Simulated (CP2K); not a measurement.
# CH6GeO3 (SMILES C[O][GeH]([OH])[OH]): a first try and a second

Wanted: energy and forces of CH6GeO3, GFN2-xTB.

The calculation is run with CP2K 2026.2.

### 1 The molecule

CH6GeO3 has 11 atoms, charge 0, and is taken as a singlet. As SMILES, `C[O][GeH]([OH])[OH]`. Geometry: a rough force-field guess. This is one conformer, not always the lowest.

Bond lengths: C1–O2 1.399 Å, O2–Ge3 1.779 Å, Ge3–O4 1.816 Å, Ge3–O5 1.782 Å, C1–H6 1.186 Å, C1–H7 1.080 Å, C1–H8 1.118 Å, Ge3–H9 1.616 Å, O4–H10 0.948 Å, O5–H11 0.977 Å. Some angles: C1–O2–Ge3 105.4°, O2–Ge3–O4 111.5°, O2–Ge3–O5 111.2°, O4–Ge3–O5 110.2°, O2–C1–H6 105.0°, O2–C1–H7 113.0°, O2–C1–H8 112.3°, O2–Ge3–H9 108.9°, O4–Ge3–H9 106.6°, O5–Ge3–H9 108.3°.

### 2 First attempt

Input file calc.inp:

```
&GLOBAL
  PROJECT calc
  RUN_TYPE ENERGY_FORCE
  PRINT_LEVEL MEDIUM
&END GLOBAL

&FORCE_EVAL
  METHOD QUICKSTEP
  &DFT
    CHARGE -2
    MULTIPLICITY 1
    ! Quickstep
    &QS
      METHOD XTB
      EPS_DEFAULT 1.0E-10
      &XTB
        GFN_TYPE TBLITE
        &TBLITE
          METHOD GFN2
        &END TBLITE
        CHECK_ATOMIC_CHARGES F
      &END XTB
    &END QS
    &POISSON
      PERIODIC NONE
      POISSON_SOLVER ANALYTIC
    &END POISSON
    ! SCF settings
    &SCF
      SCF_GUESS ATOMIC
      EPS_SCF 1.0E-07
      MAX_SCF 92
      ADDED_MOS 4
      &DIAGONALIZATION
        ALGORITHM STANDARD
      &END DIAGONALIZATION
      &MIXING
        METHOD DIRECT_P_MIXING
        ALPHA 0.4
      &END MIXING
      &SMEAR ON
        METHOD FERMI_DIRAC
        ELECTRONIC_TEMPERATURE [K] 300
      &END SMEAR
    &END SCF
    &PRINT
      &MOMENTS
        PERIODIC F
        REFERENCE COM
        MAX_MOMENT 1
      &END MOMENTS
      &MO ON
        ENERGIES T
        OCCUPATION_NUMBERS T
        NDIGITS 6
        &EACH
          QS_SCF 0
        &END EACH
        ADD_LAST NUMERIC
      &END MO
      &HIRSHFELD OFF
      &END HIRSHFELD
    &END PRINT
  &END DFT
  &SUBSYS
    &CELL
      ABC [angstrom] 13.5 14.1 13.8
      PERIODIC NONE
    &END CELL
    &COORD
      UNIT bohr
      C     -1.5531659     1.9471738     1.8764980
      O     -1.1353475     1.5123478    -0.6978759
      Ge     1.1209855    -0.9760435    -0.8271331
      O      2.4360459    -1.3199737    -3.9790073
      O     -0.2207200    -3.8898123     0.1946418
      H     -3.0730726     3.5935032     1.9464179
      H     -2.4063772     0.3547016     2.8277862
      H      0.1483435     2.7419926     2.8432819
      H      3.4542304    -0.2919627     1.0202631
      H      3.0963163     0.3059467    -4.3354097
      H     -1.7438393    -4.0853989    -0.8305346
    &END COORD
    &TOPOLOGY
      &CENTER_COORDINATES
      &END CENTER_COORDINATES
    &END TOPOLOGY
  &END SUBSYS
  ! extra output
  &PRINT
    &FORCES ON
    &END FORCES
  &END PRINT
&END FORCE_EVAL
```

The run is started by

```bash
$ OMP_NUM_THREADS=1 cp2k.psmp calc.inp > calc.out
```

What it wrote:

```text
CP2K| version string:                                       CP2K version 2026.2
[...]
 GLOBAL| Method name                                                        CP2K
[...]
 GLOBAL| Run type                                                   ENERGY_FORCE
[...]
                             - Atoms:                                         11
[...]
                             - Spherical basis functions:                     31
[...]
 Number of electrons:                                                         34
[...]
  *** SCF run converged in    18 steps ***
[...]
  Fermi energy:                                                 0.31769182255284
[...]
 TB_DIPOLE| Moment [Debye]         -1.88037099       0.23397024      -0.95023922
 TB_DIPOLE| Derivative [a.u.]       0.00000000       0.00000000       0.00000000
[...]
 ENERGY| Total FORCE_EVAL ( QS ) energy [hartree]            -19.279489807593261
 FORCES| Atomic forces [hartree/bohr]
 FORCES|   Atom     x               y               z               |f|
 FORCES|      1 -2.16329655E-02  5.25432772E-02 -3.83482453E-02   6.85519445E-02
 FORCES|      2 -1.23715854E-01  1.42457644E-01  6.42815068E-02   1.99328636E-01
 FORCES|      3 -1.79857154E-02 -2.17205382E-02 -4.54108490E-02   5.34547748E-02
 FORCES|      4  8.71891335E-02 -3.74524162E-02 -1.84155553E-01   2.07166349E-01
 FORCES|      5 -8.38474520E-02 -1.67314208E-01  6.60616683E-02   1.98465572E-01
 FORCES|      6  4.33931724E-03 -7.86884730E-03  1.55294100E-02   1.79418786E-02
 FORCES|      7  5.26408105E-03 -5.83793533E-03  6.12172803E-03   9.96331232E-03
 FORCES|      8 -1.00764521E-02 -1.26856985E-02 -7.35947738E-04   1.62173812E-02
 FORCES|      9  1.48990720E-01  4.85914527E-02  1.28302385E-01   2.02536086E-01
 FORCES|     10  1.15613957E-02  1.72758550E-02 -1.64043610E-02   2.64806363E-02
 FORCES|     11 -8.62083042E-05 -7.98858541E-03  4.75825760E-03   9.29870658E-03
 FORCES| Sum     4.20128342E-17  1.31838984E-16 -6.15826834E-17
 FORCES| Total atomic force                                       1.51456340E-16
[...]
```

Wall time 0.42 s (1 thread of Arm Neoverse N1, shared host); peak memory 0.14 GiB.

### 3 Reading the log

It ran to the end. The result can't be trusted all the same.

Cause: the charge typed isn't that of the species meant. To mend it: charge 0 in place of -2.

### 4 The mended input

Input file job.inp:

```
&GLOBAL
  PROJECT job
  RUN_TYPE ENERGY_FORCE
  PRINT_LEVEL MEDIUM
&END

&FORCE_EVAL
  METHOD Quickstep
  &DFT
    &QS
      METHOD XTB
      EPS_DEFAULT 1.0E-10
      &XTB
        GFN_TYPE TBLITE
        &TBLITE
          METHOD GFN2
        &END
        CHECK_ATOMIC_CHARGES F
      &END
    &END
    &POISSON
      PERIODIC NONE
      POISSON_SOLVER ANALYTIC
    &END
    &SCF
      SCF_GUESS ATOMIC
      EPS_SCF 1.0E-07
      MAX_SCF 150
      ADDED_MOS 4
      &DIAGONALIZATION
        ALGORITHM STANDARD
      &END
      &MIXING
        METHOD DIRECT_P_MIXING
        ALPHA 0.4
      &END
      &SMEAR ON
        METHOD FERMI_DIRAC
        ELECTRONIC_TEMPERATURE [K] 300
      &END
    &END
    &PRINT
      &MOMENTS
        PERIODIC F
        REFERENCE COM
        MAX_MOMENT 1
      &END
      &MO ON
        ENERGIES T
        OCCUPATION_NUMBERS T
        NDIGITS 6
        &EACH
          QS_SCF 0
        &END
        ADD_LAST NUMERIC
      &END
      &HIRSHFELD OFF
      &END
    &END
  &END
  &SUBSYS
    &CELL
      ABC 13.5 14.1 13.8
      PERIODIC NONE
    &END
    &COORD
      UNIT bohr
      C     -1.5531659     1.9471738     1.8764980
      O     -1.1353475     1.5123478    -0.6978759
      Ge     1.1209855    -0.9760435    -0.8271331
      O      2.4360459    -1.3199737    -3.9790073
      O     -0.2207200    -3.8898123     0.1946418
      H     -3.0730726     3.5935032     1.9464179
      H     -2.4063772     0.3547016     2.8277862
      H      0.1483435     2.7419926     2.8432819
      H      3.4542304    -0.2919627     1.0202631
      H      3.0963163     0.3059467    -4.3354097
      H     -1.7438393    -4.0853989    -0.8305346
    &END
    &TOPOLOGY
      &CENTER_COORDINATES
      &END
    &END
  &END
  &PRINT
    &FORCES ON
    &END
  &END
&END
```

The run is started by

```bash
$ OMP_NUM_THREADS=1 cp2k.psmp -i job.inp > job.out 2>&1
```

What it wrote:

```text
CP2K| version string:                                       CP2K version 2026.2
[...]
 GLOBAL| Method name                                                        CP2K
[...]
 GLOBAL| Run type                                                   ENERGY_FORCE
[...]
                             - Atoms:                                         11
[...]
                             - Spherical basis functions:                     31
[...]
 Number of electrons:                                                         32
[...]
  *** SCF run converged in    19 steps ***
[...]
  Fermi energy:                                                -0.21988334762155
[...]
 TB_DIPOLE| Moment [Debye]         -0.02191382       1.19006552       0.89410017
 TB_DIPOLE| Derivative [a.u.]       0.00000000       0.00000000       0.00000000
[...]
 ENERGY| Total FORCE_EVAL ( QS ) energy [hartree]            -19.363331234239364
 FORCES| Atomic forces [hartree/bohr]
 FORCES|   Atom     x               y               z               |f|
 FORCES|      1 -3.26889562E-02  5.94554478E-02  7.31174376E-03   6.82420672E-02
 FORCES|      2  9.25824421E-03 -1.21314944E-02  1.33562469E-03   1.53190122E-02
 FORCES|      3  3.21766335E-02 -1.55344555E-02 -6.34139187E-03   3.62886800E-02
 FORCES|      4 -1.54553436E-02 -1.06108861E-03  2.35658875E-02   2.82018547E-02
 FORCES|      5 -9.22493356E-03  1.80061589E-02 -1.73493994E-02   2.66518821E-02
 FORCES|      6  2.54882910E-02 -2.80002858E-02 -3.24113633E-04   3.78652087E-02
 FORCES|      7  4.35069451E-03 -4.00123932E-03  5.66376054E-03   8.18636930E-03
 FORCES|      8 -1.20744213E-02 -1.19789785E-02 -3.40311953E-03   1.73455700E-02
 FORCES|      9 -1.70313836E-02 -6.03756528E-03 -9.80532901E-03   2.05588108E-02
 FORCES|     10  4.62695435E-03  6.23599207E-03 -1.00695700E-02   1.27158383E-02
 FORCES|     11  1.05742209E-02 -4.95249144E-03  9.41590698E-03   1.50000208E-02
 FORCES| Sum     1.04083409E-17 -8.67361738E-17 -6.76542156E-17
 FORCES| Total atomic force                                       1.10492490E-16
[...]
```

It took 0.42 s on 1 thread of Arm Neoverse N1, shared host; peak memory 0.14 GiB.

### 5 Summary of results

Level: GFN2-xTB.

| quantity | value |
| --- | --- |
| total energy | -19.36333 Eh |
| dipole moment (from atomic charges alone) | 1.49 D |
| HOMO energy | -11.94 eV |
| LUMO energy | -5.11 eV |
| HOMO–LUMO gap | 6.83 eV |
| largest force on an atom | 3.509 eV/Å |

In words: Mulliken charges run from -0.46 on O4 to +0.41 on Ge3. The largest force is 3.51 eV/Å: the shape isn't a stationary point for this species at this level.
